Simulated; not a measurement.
# Rb2Pt: which structure is lowest, part 3 of 3

Aim: relax 2 candidate structures of Rb2Pt by the same steps and rank them by energy.

DFT PBE, scalar-relativistic, plane waves, PAW. The steps go on from the part before.

### Step 8. A loose first relaxation (candidate B)

Input file input.yaml:

```yaml
crystal:
  lattice:
    - [5.2550255852, 0.0, 0.0]
    - [0.0, 5.2550255852, 0.0]
    - [0.0, 0.0, 3.4617813018]
  atoms:
    - { symbol: Rb, position: [0.0, 0.5, 0.5] }
    - { symbol: Rb, position: [0.5, 0.0, 0.5] }
    - { symbol: Pt, position: [0.0, 0.0, 0.0] }
basis:
  ecutwfc: 420
kpoints:
  mp_grid: { grid: [4, 4, 6] }
hamiltonian:
  xc: pbe
scf:
  occupations: { method: gaussian, width: 0.1 }
  lower_state_search: "off"
output:
  forces: true
  stress: true
  eigenvalues: true
relax:
  adjacent_minimum: "off"
  f_tol: 0.04
  max_steps: 70
  cell: { stress_tol: 0.4 }
```

On the command line:

```console
$ dft run input.yaml --threads 1 --pin off --max-ram 2560MiB --backend cpu --events-out ev --progress --plain --runs-dir out
```

What it wrote:

```text
Warning: RAYON_NUM_THREADS=1 ignored (pool sized by the plan → 1); use --threads N
Engine: dft, x86_64-unknown-linux-gnu
Pseudopotentials: kind: paw
Pseudopotential: Rb, paw, valence charge 9, recommended cutoff 420 eV (normal), Rb.paw
Pseudopotential: Pt, paw, valence charge 18, recommended cutoff 420 eV (normal), Pt.paw
Functional definition: PBE
  parameter kappa = 0.804
  parameter beta = 0.06672455060314922
  exchange = pbe_x(kappa = kappa, mu = beta*pi^2/3)
  correlation = pbe_c(beta = beta)
Crystal: 3 atoms, lattice volume = 95.598 Å³
Basis set: ecut = 420 eV, 1883 PW (Γ), exchange–correlation on 72×72×48 points (8 copies of the dense FFT grid, shifted against one another)
Bands: 22, of which v1, the nominal top of the filled ones, is band 18 counted from 1 (17 counted from 0)
Symmetry: 16 space group operations
Space group: P4/mmm (ITA 123), of the structure as read, at distance tolerance 4.6e-5 Å
k-points: 24 of 96
Non-local potential: Rb, projectors of the file, l = 0: 3, l = 1: 2, l = 2: 2
Non-local potential: Pt, projectors of the file, l = 0: 3, l = 1: 2, l = 2: 2, l = 3: 1
PAW form: soft (Blöchl's): semilocal exchange-correlation on the pseudo side does not see the compensation charge
PAW one-centre angular grid: Rb, 110 points (default); XC on 64 Gauss nodes
PAW one-centre angular grid: Pt, 590 points (default); XC on 64 Gauss nodes
Initial density: superposition of atomic densities (neutral atoms: chi_scale 0, normalization atom), corrected by the library's trained network
Initial wavefunctions: pseudopotential atomic-orbital guess
Functional: x = pbe(κ = 0.804, μ = 0.2195149727645171), c = pbe(β = 0.06672455060314922)
SCF iter   1: F=—  HF=-19056.674242 eV  |F-HF|=—  |Δ(HF+E_count)|=         —  Δρ=4.13e-3  dr2=3.60e-2  ethr=1.77e-3  ⟨swp⟩=6.2  Hψ=2504  notcnv=0
preconditioner: auto → LDOS  [metal: Δε(μ)=0.047 eV  Ē_g=9.297 eV  σ=0.100 eV  W_gap=0.26  n_scr=18 (ndim 8)  ℏωp=18.6 eV  f_vac=0.124  D(μ)=1.62/eV (n_scr^D=8)  β→1.0]
SCF iter   2: F=—  HF=-19056.671944 eV  |F-HF|=—  |Δ(HF+E_count)|=   2.30e-3  Δρ=2.61e-3  dr2=1.02e-2  ethr=1.00e-4  ⟨swp⟩=2.0  Hψ=846  notcnv=0
SCF iter   3: F=—  HF=-19056.671688 eV  |F-HF|=—  |Δ(HF+E_count)|=   2.56e-4  Δρ=1.04e-3  dr2=1.53e-3  ethr=2.82e-5  ⟨swp⟩=2.0  Hψ=669  notcnv=0
SCF iter   4: F=—  HF=-19056.671527 eV  |F-HF|=—  |Δ(HF+E_count)|=   1.61e-4  Δρ=1.80e-4  dr2=6.89e-5  ethr=4.24e-6  ⟨swp⟩=2.0  Hψ=653  notcnv=0
SCF iter   5: F=—  HF=-19056.671551 eV  |F-HF|=—  |Δ(HF+E_count)|=   2.35e-5  Δρ=1.54e-4  dr2=4.79e-5  ethr=1.91e-7  ⟨swp⟩=2.5  Hψ=807  notcnv=0
SCF iter   6: F=—  HF=-19056.671557 eV  |F-HF|=—  |Δ(HF+E_count)|=   6.19e-6  Δρ=3.28e-5  dr2=2.68e-6  ethr=1.33e-7  ⟨swp⟩=2.1  Hψ=649  notcnv=0
SCF iter   7: F=-19056.671558 eV  HF=-19056.671558 eV  |F-HF|=2.56e-8  |Δ(HF+E_count)|=   4.11e-7  Δρ=4.67e-6  dr2=2.57e-8  ethr=2.78e-10  ⟨swp⟩=4.6  Hψ=2708  notcnv=0
SCF 1 converged in 7 iterations: F = -19056.671558 eV  dr2 = 2.57e-8
relax step   1: F+E_penalty+E_count = -19056.67155753 eV  Δ(F+E_penalty+E_count) = +0.000e0 eV  max|allowed force component| = 1.210e-29 eV/Å  Δτ_max = 0.0000 Å  P = +7.032 GPa  Ω = 95.598 Å³  (7 SCF iters, dr2 threshold 1.00e-7 eV, accepted)
Crystal: 3 atoms, lattice volume = 109.370 Å³
Basis set: ecut = 420 eV, 2121 PW (Γ), exchange–correlation on 72×72×48 points (8 copies of the dense FFT grid, shifted against one another)
Initial density: handed on by an earlier stage of this run
Initial wavefunctions: those handed on with the density
iter 1 solved again at ethr=9.04e-4 eV; its pass at ethr=3.10e-3 eV (dr2=3.26e-1 eV) is discarded
SCF iter   1: F=—  HF=-19057.113267 eV  |F-HF|=—  |Δ(HF+E_count)|=         —  Δρ=1.22e-2  dr2=3.29e-1  ethr=9.04e-4  ⟨swp⟩=1.0  Hψ=3236  notcnv=0
preconditioner: auto → LDOS  [metal: Δε(μ)=0.077 eV  Ē_g=9.148 eV  σ=0.100 eV  W_gap=0.39  n_scr=18 (ndim 8)  ℏωp=17.4 eV  f_vac=0.166  D(μ)=1.30/eV (n_scr^D=4)  β→1.0]
SCF iter   2: F=—  HF=-19057.125237 eV  |F-HF|=—  |Δ(HF+E_count)|=   1.20e-2  Δρ=1.55e-2  dr2=4.66e-1  ethr=9.04e-4  ⟨swp⟩=2.5  Hψ=787  notcnv=0
SCF iter   3: F=—  HF=-19057.070768 eV  |F-HF|=—  |Δ(HF+E_count)|=   5.45e-2  Δρ=4.55e-3  dr2=3.47e-2  ethr=9.04e-4  ⟨swp⟩=2.0  Hψ=829  notcnv=0
SCF iter   4: F=—  HF=-19057.067843 eV  |F-HF|=—  |Δ(HF+E_count)|=   2.92e-3  Δρ=6.74e-4  dr2=1.13e-3  ethr=9.65e-5  ⟨swp⟩=2.0  Hψ=675  notcnv=0
SCF iter   5: F=—  HF=-19057.067778 eV  |F-HF|=—  |Δ(HF+E_count)|=   6.58e-5  Δρ=2.60e-4  dr2=2.18e-4  ethr=3.15e-6  ⟨swp⟩=1.0  Hψ=528  notcnv=0
SCF iter   6: F=—  HF=-19057.067742 eV  |F-HF|=—  |Δ(HF+E_count)|=   3.53e-5  Δρ=4.64e-5  dr2=1.33e-6  ethr=6.05e-7  ⟨swp⟩=2.0  Hψ=651  notcnv=0
SCF iter   7: F=-19057.067744 eV  HF=-19057.067744 eV  |F-HF|=1.35e-7  |Δ(HF+E_count)|=   1.64e-6  Δρ=9.86e-6  dr2=1.30e-7  ethr=8.33e-10  ⟨swp⟩=7.0  Hψ=2577  notcnv=0
SCF 2 converged in 7 iterations: F = -19057.067744 eV  dr2 = 1.30e-7
relax step   2: F+E_penalty+E_count = -19057.06774405 eV  Δ(F+E_penalty+E_count) = -3.962e-1 eV  max|allowed force component| = 4.733e-30 eV/Å  Δτ_max = 0.0000 Å  P = +2.661 GPa  Ω = 109.370 Å³  energy of the carried Pulay correction = -8.704e-4 eV  (7 SCF iters, dr2 threshold 3.00e-7 eV, accepted)
Crystal: 3 atoms, lattice volume = 119.914 Å³
Basis set: ecut = 420 eV, 2353 PW (Γ), exchange–correlation on 72×72×48 points (8 copies of the dense FFT grid, shifted against one another)
iter 1 solved again at ethr=6.53e-4 eV; its pass at ethr=3.10e-3 eV (dr2=2.35e-1 eV) is discarded
SCF iter   1: F=—  HF=-19057.209004 eV  |F-HF|=—  |Δ(HF+E_count)|=         —  Δρ=9.83e-3  dr2=2.45e-1  ethr=6.53e-4  ⟨swp⟩=1.0  Hψ=2857  notcnv=0
preconditioner: auto → LDOS  [metal: Δε(μ)=0.058 eV  Ē_g=8.980 eV  σ=0.100 eV  W_gap=0.30  n_scr=22 (ndim 8)  ℏωp=16.6 eV  f_vac=0.180  D(μ)=1.63/eV (n_scr^D=8)  β→1.0]
SCF iter   2: F=—  HF=-19057.199508 eV  |F-HF|=—  |Δ(HF+E_count)|=   9.50e-3  Δρ=1.01e-2  dr2=1.94e-1  ethr=6.53e-4  ⟨swp⟩=2.0  Hψ=769  notcnv=0
SCF iter   3: F=—  HF=-19057.175839 eV  |F-HF|=—  |Δ(HF+E_count)|=   2.37e-2  Δρ=2.89e-3  dr2=1.02e-2  ethr=5.40e-4  ⟨swp⟩=1.6  Hψ=741  notcnv=0
SCF iter   4: F=—  HF=-19057.176637 eV  |F-HF|=—  |Δ(HF+E_count)|=   7.99e-4  Δρ=1.89e-4  dr2=4.22e-5  ethr=2.84e-5  ⟨swp⟩=2.0  Hψ=680  notcnv=0
SCF iter   5: F=—  HF=-19057.176701 eV  |F-HF|=—  |Δ(HF+E_count)|=   6.36e-5  Δρ=4.90e-5  dr2=2.55e-6  ethr=1.17e-7  ⟨swp⟩=2.0  Hψ=945  notcnv=0
SCF iter   6: F=—  HF=-19057.176703 eV  |F-HF|=—  |Δ(HF+E_count)|=   2.35e-6  Δρ=1.26e-5  dr2=6.20e-7  ethr=8.33e-10  ⟨swp⟩=7.0  Hψ=2507  notcnv=0
SCF iter   7: F=-19057.176703 eV  HF=-19057.176703 eV  |F-HF|=3.74e-8  |Δ(HF+E_count)|=   1.20e-7  Δρ=5.59e-6  dr2=6.64e-8  ethr=8.33e-10  ⟨swp⟩=5.1  Hψ=2183  notcnv=0
SCF 3 converged in 7 iterations: F = -19057.176703 eV  dr2 = 6.64e-8
relax step   3: F+E_penalty+E_count = -19057.17670328 eV  Δ(F+E_penalty+E_count) = -1.090e-1 eV  max|allowed force component| = 7.626e-30 eV/Å  Δτ_max = 0.0000 Å  P = +0.755 GPa  Ω = 119.914 Å³  energy of the carried Pulay correction = -1.469e-3 eV  (7 SCF iters, dr2 threshold 3.00e-7 eV, accepted)
[... from here on, the SCF cycles and remarks between the steps are left out ...]
relax step   4: F+E_penalty+E_count = -19057.20101236 eV  Δ(F+E_penalty+E_count) = -2.431e-2 eV  max|allowed force component| = 2.892e-29 eV/Å  Δτ_max = 0.0000 Å  P = +0.351 GPa  Ω = 123.267 Å³  energy of the carried Pulay correction = -1.670e-3 eV  (6 SCF iters, dr2 threshold 3.00e-7 eV, accepted)
relax step   5: F+E_penalty+E_count = -19057.22255161 eV  Δ(F+E_penalty+E_count) = -2.154e-2 eV  max|allowed force component| = 1.545e-30 eV/Å  Δτ_max = 0.0000 Å  P = +0.132 GPa  Ω = 124.679 Å³  energy of the carried Pulay correction = -1.783e-3 eV  (8 SCF iters, dr2 threshold 3.00e-7 eV, accepted)
relax step   6: F+E_penalty+E_count = -19057.21831654 eV  Δ(F+E_penalty+E_count) = +4.235e-3 eV  max|allowed force component| = 5.259e-30 eV/Å  Δτ_max = 0.0000 Å  P = -0.216 GPa  Ω = 125.345 Å³  energy of the carried Pulay correction = -1.859e-3 eV  (7 SCF iters, dr2 threshold 3.00e-7 eV, rejected (line search))
relax step   7: F+E_penalty+E_count = -19057.22566334 eV  Δ(F+E_penalty+E_count) = -3.112e-3 eV  max|allowed force component| = 3.169e-29 eV/Å  Δτ_max = 0.0000 Å  P = +0.027 GPa  Ω = 125.024 Å³  energy of the carried Pulay correction = -1.814e-3 eV  (8 SCF iters, accepted)
relax step   8: F+E_penalty+E_count = -19057.24266555 eV  Δ(F+E_penalty+E_count) = -1.700e-2 eV  max|allowed force component| = 2.261e-29 eV/Å  Δτ_max = 0.0000 Å  P = +0.298 GPa  Ω = 125.024 Å³  stress off target by 7.38e-1 GPa  SCF on the basis re-selected at this cell (its energy is not comparable with the rows above)  (6 SCF iters)
relax step   9: F+E_penalty+E_count = -19057.25094728 eV  Δ(F+E_penalty+E_count) = -8.282e-3 eV  max|allowed force component| = 1.841e-30 eV/Å  Δτ_max = 0.0000 Å  P = +0.124 GPa  Ω = 126.533 Å³  energy of the carried Pulay correction = -7.108e-5 eV  (6 SCF iters, dr2 threshold 3.00e-7 eV, accepted)
relax step  10: F+E_penalty+E_count = -19057.25237066 eV  Δ(F+E_penalty+E_count) = -1.423e-3 eV  max|allowed force component| = 2.209e-29 eV/Å  Δτ_max = 0.0000 Å  P = +0.007 GPa  Ω = 127.563 Å³  energy of the carried Pulay correction = -1.236e-4 eV  (8 SCF iters, accepted)
iter 1 solved again at ethr=2.91e-7 eV; its pass at ethr=3.10e-3 eV (dr2=1.05e-4 eV) is discarded
SCF iter   1: F=—  HF=-19057.252402 eV  |F-HF|=—  |Δ(HF+E_count)|=         —  Δρ=3.86e-5  dr2=1.73e-7  ethr=2.91e-7  ⟨swp⟩=3.3  Hψ=4066  notcnv=0
preconditioner: auto → Resta (q_TF=auto, 2.210 Å⁻¹)  ε∞=4.3  [insulator: Δε(μ)=0.266 eV  Ē_g=8.828 eV  σ=0.100 eV  W_gap=0.61  n_scr=26 (ndim 8)  ℏωp=16.1 eV  f_vac=0.182  D(μ)=0.85/eV (n_scr^D=0)  ε∞_Penn≈4.3]
SCF iter   2: F=—  HF=-19057.252441 eV  |F-HF|=—  |Δ(HF+E_count)|=   3.89e-5  Δρ=1.88e-5  dr2=3.83e-8  ethr=4.80e-10  ⟨swp⟩=2.3  Hψ=970  notcnv=0
SCF iter   3: F=—  HF=-19057.252454 eV  |F-HF|=—  |Δ(HF+E_count)|=   1.30e-5  Δρ=3.35e-6  dr2=1.43e-8  ethr=1.06e-10  ⟨swp⟩=2.0  Hψ=962  notcnv=0
SCF iter   4: F=-19057.252454 eV  HF=-19057.252454 eV  |F-HF|=4.65e-8  |Δ(HF+E_count)|=   1.12e-7  Δρ=1.32e-6  dr2=1.75e-9  ethr=5.33e-12  ⟨swp⟩=3.5  Hψ=2236  notcnv=0
SCF 11 converged in 4 iterations: F = -19057.252454 eV  dr2 = 1.75e-9
relax step  11: F+E_penalty+E_count = -19057.25245391 eV  Δ(F+E_penalty+E_count) = -8.325e-5 eV  max|allowed force component| = 2.551e-29 eV/Å  Δτ_max = 0.0000 Å  P = +0.005 GPa  Ω = 127.563 Å³  stress off target by 1.24e-2 GPa  SCF on the basis re-selected at this cell (its energy is not comparable with the rows above)  (4 SCF iters)
basis re-selected at this cell: Δ(F+E_penalty+E_count) = -8.325e-5 eV, ΔP = -0.002 GPa vs the last step (what re-selecting the basis moved, of the pressure what is left beyond the Pulay correction that the steps carried, after the strain that the cell walked since its last selection, with what the two solves' SCF thresholds leave and, on support functions, any second-order correction that the steps lacked; it is no measure of the basis error at this ecutwfc). This SCF's stress stands 1.24e-2 GPa from its target on what of the cell is left free (relax.cell.stress_tol is 4.00e-1 GPa) and its largest allowed force component is 2.55e-29 eV/Å (relax.f_tol is 4.00e-2 eV/Å): within both
SCF converged after 4 iterations
Free energy (F): -19057.252454 eV
Harris-Foulkes:  -19057.252454 eV  (|F-HF|=4.65e-8)
Internal energy: -19057.248194 eV  (E = F + TS)
E sigma→0 (E₀):  -19057.250324 eV
Entropy (-TS):   -0.004260 eV (-1.420 meV/atom)
Fermi energy:    5.646015 eV
--- Per-component energies (eV) ---
  E_band       = -553.584054
  E_kinetic    = 1028.084050
  E_local      = -4486.123567  (includes V_loc(G=0)·N_el)
  E_nonlocal   = 548.674704
  E_hartree    = 1649.132498
  E_xc         = -522.992456
  E_vxc        = -576.376302  (∫ρ·V_xc dr)
  E_paw        = -14691.753707  (= ΣΔE_a)
  E_vpaw       = -366.110668  (= ΣTr[D̂ρ^β])
  E_aug_tail   = 0.000197  (compensation charges beyond the density's cutoff)
  E_ewald      = -2582.269913
  E_smearing   = -0.004260  (= −TS)
  E_closure    = 0.000000  (closes the sum)
  Σ components = -19057.252454   (vs F -19057.252454, Δ=0.00e0)
--- Forces (eV/Å), atoms counted from 1 ---
  atom   1  Rb    -0.00000000     0.00000000     0.00000000
  atom   2  Rb    -0.00000000    -0.00000000    -0.00000000
  atom   3  Pt     0.00000000     0.00000000     0.00000000
  max |Σ_I F_I| component: 2.41e-29 eV/Å
--- Stress (GPa, compression-positive) ---
        0.012423      -0.000000      -0.000000
       -0.000000       0.012423      -0.000000
       -0.000000      -0.000000      -0.009977
  P = ⅓ Tr σ = 0.0050 GPa (0.050 kbar)
--- Band table (eV; the first three rows and the last of 24) ---
  k-point 0: bands = ["-90.2215", "-44.5112", "-44.5112", "-44.4625", "-22.0887", "-22.0120", "-6.5088", "-6.5088", "-6.0471", "-5.9372", "-5.9372", "-5.9291", "2.6776", "4.3761", "4.5927", "4.7332", "4.8695", "4.8695", "6.5757", "9.2590", "9.2590", "9.7632"]
  k-point 1: bands = ["-90.2215", "-44.5112", "-44.5112", "-44.4627", "-22.0848", "-22.0086", "-6.5008", "-6.5008", "-6.1320", "-5.9952", "-5.9333", "-5.9333", "3.0148", "4.5389", "4.6869", "4.7709", "4.8906", "4.8906", "6.7019", "8.7865", "8.7865", "9.4064"]
  k-point 2: bands = ["-90.2215", "-44.5111", "-44.5111", "-44.4632", "-22.0771", "-22.0019", "-6.4848", "-6.4848", "-6.2942", "-6.1235", "-5.9254", "-5.9254", "3.8870", "4.8493", "4.8591", "4.9322", "4.9437", "4.9437", "6.9352", "7.9655", "8.0829", "8.0829"]
  k-point 23: bands = ["-90.2215", "-44.5111", "-44.5111", "-44.4634", "-22.0356", "-22.0356", "-6.6635", "-6.3388", "-6.2548", "-6.2548", "-6.0849", "-5.7434", "4.1018", "4.5440", "4.5639", "4.5639", "4.7828", "5.4799", "7.7755", "8.8316", "8.8699", "8.8699"]
--- Relaxed structure (9 steps of the walk, 8 accepted, 2 SCFs on fresh bases) ---
  F+E_penalty+E_count = -19057.25245391 eV   max|allowed force component| = 2.551e-29 eV/Å   (the final SCF, on the basis selected at the relaxed cell)
  cell:  # Å, volume = 127.5628 Å³
    - [5.494388191983286, -2.2134287906598243e-33, 0.0]
    - [-2.2134287906598243e-33, 5.494388191983286, 0.0]
    - [0.0, 0.0, 4.22556928899081]
  atoms:
    - { symbol: Rb, position: [1.3081365356182368e-35, 0.49999999999999994, 0.5] }
    - { symbol: Rb, position: [0.49999999999999994, -1.625477455339612e-36, 0.5] }
    - { symbol: Pt, position: [-1.4441397869273854e-35, 7.993173541853353e-37, 0.0] }
```

Run time: 36 s. Hardware: 1 thread of Intel Xeon Platinum 8488C (Sapphire Rapids), shared host; peak memory 0.44 GiB.

The steps of the relaxation:

| step | E - E(step 1) (eV/cell) | largest force component (eV/Å) | pressure (GPa) | volume (Å³) |
| --- | --- | --- | --- | --- |
| 1 | 0.0000 | 0.0000 | 7.03 | 95.60 |
| 2 | -0.3962 | 0.0000 | 2.66 | 109.37 |
| 3 | -0.5051 | 0.0000 | 0.76 | 119.91 |
| 4 | -0.5295 | 0.0000 | 0.35 | 123.27 |
| 5 | -0.5510 | 0.0000 | 0.13 | 124.68 |
| 6 | -0.5468 | 0.0000 | -0.22 | 125.35 |
| 7 | -0.5541 | 0.0000 | 0.03 | 125.02 |
| 8 | -0.5711 | 0.0000 | 0.30 | 125.02 |
| 9 | -0.5794 | 0.0000 | 0.12 | 126.53 |
| 10 | -0.5808 | 0.0000 | 0.01 | 127.56 |
| 11 | -0.5809 | 0.0000 | 0.00 | 127.56 |

Step 1 is the start. Steps 8, 11 each repeat the geometry before them on a plane-wave basis chosen anew, so the energy can jump there without any move. Step 6 was tried and not accepted.

|  | before | after | change |
| --- | --- | --- | --- |
| a (Å) | 5.255 | 5.494 | +4.6 % |
| b (Å) | 5.255 | 5.494 | +4.6 % |
| c (Å) | 3.462 | 4.226 | +22.1 % |
| volume (Å³/atom) | 31.87 | 42.52 | +33.4 % |
| shortest distance (Å) | 3.146 | 3.466 | +10.1 % |
| space group (0.01 Å) | P4/mmm | P4/mmm | same |

The run keeps the 16 symmetry operations of the start, so it could not have lowered the symmetry.

### Step 9. The relaxation (candidate B)

Input file input.yaml:

```yaml
crystal:
  lattice:
    - [5.494388192, 0.0, 0.0]
    - [0.0, 5.494388192, 0.0]
    - [0.0, 0.0, 4.225569289]
  atoms:
    - { symbol: Rb, position: [0.0, 0.5, 0.5] }
    - { symbol: Rb, position: [0.5, 0.0, 0.5] }
    - { symbol: Pt, position: [0.0, 0.0, 0.0] }
basis:
  ecutwfc: 420
kpoints:
  mp_grid: { grid: [8, 8, 12] }
hamiltonian:
  xc: pbe
scf:
  occupations: { method: gaussian, width: 0.1 }
output:
  forces: true
  stress: true
  eigenvalues: true
relax:
  adjacent_minimum: "off"
  f_tol: 0.01
  max_steps: 80
  cell: { stress_tol: 0.05 }
```

On the command line:

```console
$ dft run input.yaml --threads 1 --pin off --max-ram 2560MiB --backend cpu --events-out ev --progress --plain --runs-dir out
```

What it wrote, cut to the lines that bear on the results:

```text
Warning: RAYON_NUM_THREADS=1 ignored (pool sized by the plan → 1); use --threads N
[...]
Pseudopotentials: kind: paw
Pseudopotential: Rb, paw, valence charge 9, recommended cutoff 420 eV (normal), Rb.paw
Pseudopotential: Pt, paw, valence charge 18, recommended cutoff 420 eV (normal), Pt.paw
Functional definition: PBE
[...]
Crystal: 3 atoms, lattice volume = 127.563 Å³
[...]
[... band rows left out ...]
[...]
--- Relaxed structure (1 steps of the walk, 1 accepted, 1 SCFs on fresh bases) ---
  F+E_penalty+E_count = -19057.25822928 eV   max|allowed force component| = 6.705e-30 eV/Å   (the final SCF, on the basis selected at the relaxed cell)
  cell:  # Å, volume = 127.5628 Å³
    - [5.494388192, 0.0, 0.0]
    - [0.0, 5.494388192, 0.0]
    - [0.0, 0.0, 4.225569289]
  atoms:
    - { symbol: Rb, position: [0.0, 0.5, 0.5] }
    - { symbol: Rb, position: [0.5, 0.0, 0.5] }
    - { symbol: Pt, position: [0.0, 0.0, 0.0] }
```

Run time: 29 s. Hardware: 1 thread of Intel Xeon Platinum 8488C (Sapphire Rapids), shared host; peak memory 0.56 GiB.

The steps of the relaxation:

| step | E - E(step 1) (eV/cell) | largest force component (eV/Å) | pressure (GPa) | volume (Å³) |
| --- | --- | --- | --- | --- |
| 1 | 0.0000 | 0.0000 | -0.02 | 127.56 |
| 2 | 0.0000 | 0.0000 | -0.02 | 127.56 |

Step 1 is the start. Step 2 repeats the geometry before it on a plane-wave basis chosen anew for that cell, so its energy need not be comparable with the rows above.

|  | before | after | change |
| --- | --- | --- | --- |
| a (Å) | 5.494 | 5.494 | 0.0 % |
| b (Å) | 5.494 | 5.494 | 0.0 % |
| c (Å) | 4.226 | 4.226 | 0.0 % |
| volume (Å³/atom) | 42.52 | 42.52 | 0.0 % |
| shortest distance (Å) | 3.466 | 3.466 | 0.0 % |
| space group (0.01 Å) | P4/mmm | P4/mmm | same |

The run keeps the 16 symmetry operations of the start, so it could not have lowered the symmetry.

### Step 10. Changed: hubbard.sites [{species: Pt, l: d, u_eff: 1.0}], hubbard.double_counting amf

input.yaml: that of step 9 with these lines changed.

```diff
@@ -15,2 +15,3 @@
   xc: pbe
+  hubbard: { sites: [{ species: Pt, l: d, u_eff: 1.0 }], double_counting: amf }
 scf:
@@ -19,4 +20,4 @@
   forces: true
+  eigenvalues: true
   stress: true
-  eigenvalues: true
 relax:
```

On the command line:

```console
$ dft run input.yaml --threads 1 --pin off --max-ram 2560MiB --backend cpu --events-out ev --progress --plain --runs-dir out
```

What it wrote, cut to the lines that bear on the results:

```text
Warning: RAYON_NUM_THREADS=1 ignored (pool sized by the plan → 1); use --threads N
Rb: projections on atomic orbitals take those of the free atom [Ar 3d10] 4s2 4p6 5s1, of charge +0.00 (hamiltonian.pseudopotentials.projection_atoms); the dataset's partial waves leave at most 2.5e-6 of an orbital's norm unspanned inside its sphere
[...]
[... band rows left out ...]
[...]
Occupation matrices written to <dir>
--- Relaxed structure (1 steps of the walk, 1 accepted, 1 SCFs on fresh bases) ---
  F+E_penalty+E_count = -19057.25838078 eV   max|allowed force component| = 1.012e-29 eV/Å   (the final SCF, on the basis selected at the relaxed cell)
  cell:  # Å, volume = 127.5628 Å³
    - [5.494388192, 0.0, 0.0]
    - [0.0, 5.494388192, 0.0]
    - [0.0, 0.0, 4.225569289]
  atoms:
    - { symbol: Rb, position: [0.0, 0.5, 0.5] }
    - { symbol: Rb, position: [0.5, 0.0, 0.5] }
    - { symbol: Pt, position: [0.0, 0.0, 0.0] }
```

It took 37 s on 1 thread of Intel Xeon Platinum 8488C (Sapphire Rapids), shared host; peak memory 0.74 GiB.

```
    run     ending                                        energy change  pressure (GPa)  gap (eV)  force (eV/Å)  cycles  time
 step 9  converged                                                    0             0.0      0.00          0.00       -  29 s
variant  converged  -0.1 meV/atom (U changed: no physical gain or loss)             0.0      0.00          0.00       -  37 s
```

Changing the Hubbard U hardly moves the energy: -0.1 meV/atom.

### Step 11. Results

The summary covers parts 1 to 3.

Formation energies count from the elements, computed with the same settings in runs not shown here.

```
candidate                                start  space group at the end  atoms  volume (Å³/atom)  energy above the lowest (meV/atom)  gap on the mesh (eV)  formation energy (eV/atom)
        B         Hg2Rh type (P4/mmm, No. 123)                  P4/mmm      3             42.52                                 0.0                  0.00                      +0.153
        A  MoSi2 (C11b) type (I4/mmm, No. 139)                  I4/mmm      3             35.43                                 4.1                  0.28                      +0.157
```

B (P4/mmm) is lowest, 4 meV/atom under A. The ranking holds among these candidates alone. The lowest formation energy here, +0.15 eV/atom, is positive, so the elements lie lower than the structures tried; another structure of the compound can lie lower. These runs have no spin-orbit coupling; with Pt it would split and shift bands.
